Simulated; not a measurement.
**C3H4F2 (SMILES C/C(F)=C\F): revPBE/6-31G(d) (spherical functions)**

What is the electronic atomisation energy of C3H4F2 at revPBE/6-31G* (spherical functions)? 

The results are computed with an electronic-structure code.

51 further runs of the same task are left out: 51 set aside as unsound or not needed.

## (1) The system as given

C3H4F2: 9 atoms, total charge 0, spin state singlet. As SMILES, `C/C(F)=C\F`. The coordinates come from a PBE0-D4/def2-TZVP relaxation.

Bond lengths: C1–C2 1.476 Å, C2–F3 1.346 Å, C2–C4 1.323 Å, C4–F5 1.339 Å, C1–H6 1.089 Å, C1–H7 1.093 Å, C1–H8 1.093 Å, C4–H9 1.082 Å. Some angles: C1–C2–F3 114.4°, C1–C2–C4 128.4°, F3–C2–C4 117.1°, C2–C4–F5 120.9°, C2–C1–H6 110.3°, C2–C1–H7 110.4°, C2–C1–H8 110.3°, C2–C4–H9 124.5°, F5–C4–H9 114.6°, H6–C1–H7 109.0°.

## (2) A single-point energy at revPBE/6-31G(d) (spherical functions)

Input file input.yaml:

```yaml
basis:
  gaussian: {orbitals: 6-31G_st_-spherical.json}
crystal:
  periodic: [false, false, false]
  atoms:
    - symbol: C
      position_ang: [-0.083600, -0.905600, -0.707100]
    - symbol: C
      position_ang: [0.463600, 0.193800, 0.110900]
    - symbol: F
      position_ang: [1.803900, 0.306600, 0.067200]
    - symbol: C
      position_ang: [-0.190800, 1.061800, 0.864700]
    - symbol: F
      position_ang: [-1.525900, 1.018200, 0.962800]
    - symbol: H
      position_ang: [-1.168900, -0.934100, -0.623300]
    - symbol: H
      position_ang: [0.324300, -1.864700, -0.376800]
    - symbol: H
      position_ang: [0.189000, -0.770100, -1.757300]
    - symbol: H
      position_ang: [0.276900, 1.847900, 1.441900]
accuracy: high
output: {orbitals: {seedname: orbitals}}
hamiltonian: {xc: {name: revPBE}}
```

The basis set 6-31G* is read from a file made from the Basis Set Exchange's data (not shown).

Command:

```bash
dft run input.yaml --threads 1 --pin off --max-ram 3480MiB --events-out events.jsonl --progress --plain --runs-dir runs
```

Output:

```text
Warning: RAYON_NUM_THREADS=1 ignored (pool sized by the plan → 1); use --threads N
Functional definition: revPBE
  name "revPBE"
  parameter kappa = 1.245
  parameter beta = 0.06672455060314922
  exchange = pbe_x(kappa = kappa, mu = beta*pi^2/3)
  correlation = pbe_c(beta = beta)
1853 factors; integrals over basis functions are off by at most 3.1e-9 eV
mean field evaluation 1: about -8601.1208 eV, gradient 4.5e1 eV
mean field evaluation 2: about -8599.1421 eV, gradient 5.1e1 eV
mean field evaluation 4: about -8605.8658 eV, gradient 4.0e0 eV
mean field evaluation 8: about -8605.8910 eV, gradient 5.9e-1 eV
mean field evaluation 16: about -8605.8916 eV, gradient 7.7e-6 eV
mean field -8605.89163963 eV, -316.2606844735 hartree, gradient 6.5e-8 eV, S^2 0.000000; 0 other end points of the search recorded, 0 dependent functions left out
reference -8605.89164204 eV, -316.2606845622 hartree; 20, 20 occupied and 58, 58 virtual orbitals, 1853 factors
Total energy: -8605.89164204 eV, -316.2606845622 hartree
```

Wall time 5.4 s (1 thread of Arm Neoverse V2, shared host); peak memory 0.2 GiB.

## (3) The C atom

Input file run.yaml:

```yaml
crystal:
  periodic: [false, false, false]
  atoms:
    - {symbol: C, position_ang: [0.000000, 0.000000, 0.000000]}
basis:
  gaussian:
    orbitals: 6-31G_st_-spherical.json
accuracy: high
magnetization:
  spin_polarized: true
  initial_magnetization: 2
hamiltonian:
  xc: {name: revPBE}
```

The basis set 6-31G* is read from a file made from the Basis Set Exchange's data (not shown).

Run the same way, it converges to -37.83147 Eh (log not shown).

## (4) The F atom

Input file in.yaml:

```yaml
basis:
  gaussian: {orbitals: 6-31G_st_-spherical.json}
crystal:
  periodic: [false, false, false]
  atoms:
    - {symbol: F, position_ang: [0.000000, 0.000000, 0.000000]}
magnetization: {spin_polarized: true, initial_magnetization: 1}
hamiltonian: {xc: {name: revPBE}}
accuracy: high
```

The basis set 6-31G* is read from a file made from the Basis Set Exchange's data (not shown).

Run the same way, it converges to -99.67861 Eh (log not shown).

## (5) The H atom, same level

Input file run.yaml:

```yaml
crystal:
  periodic: [false, false, false]
  atoms:
    - {symbol: H, position_ang: [0.000000, 0.000000, 0.000000]}
basis:
  gaussian: {orbitals: "6-31G*"}
magnetization: {spin_polarized: true, initial_magnetization: 1}
hamiltonian: {xc: {name: revPBE}}
accuracy: high
```

Run the same way, it converges to -0.50194 Eh (log not shown).

## (6) What came out

Level: revPBE/6-31G* (spherical functions).

| quantity | value |
| --- | --- |
| molecule: total energy | -316.26068 Eh |
| molecule: HOMO energy | -5.26 eV |
| molecule: LUMO energy | 0.21 eV |
| molecule: HOMO–LUMO gap | 5.47 eV |
| C atom: total energy | -37.83147 Eh |
| C atom: ⟨S²⟩ | 2.002 |
| F atom: total energy | -99.67861 Eh |
| F atom: ⟨S²⟩ | 0.751 |
| H atom: total energy | -0.50194 Eh |
| H atom: ⟨S²⟩ | 0.750 |
| electronic atomisation energy | 38.132 eV |

What this shows: Taking the molecule apart into free atoms costs 38.13 eV (879 kcal/mol), before zero-point energy and without spin-orbit coupling.
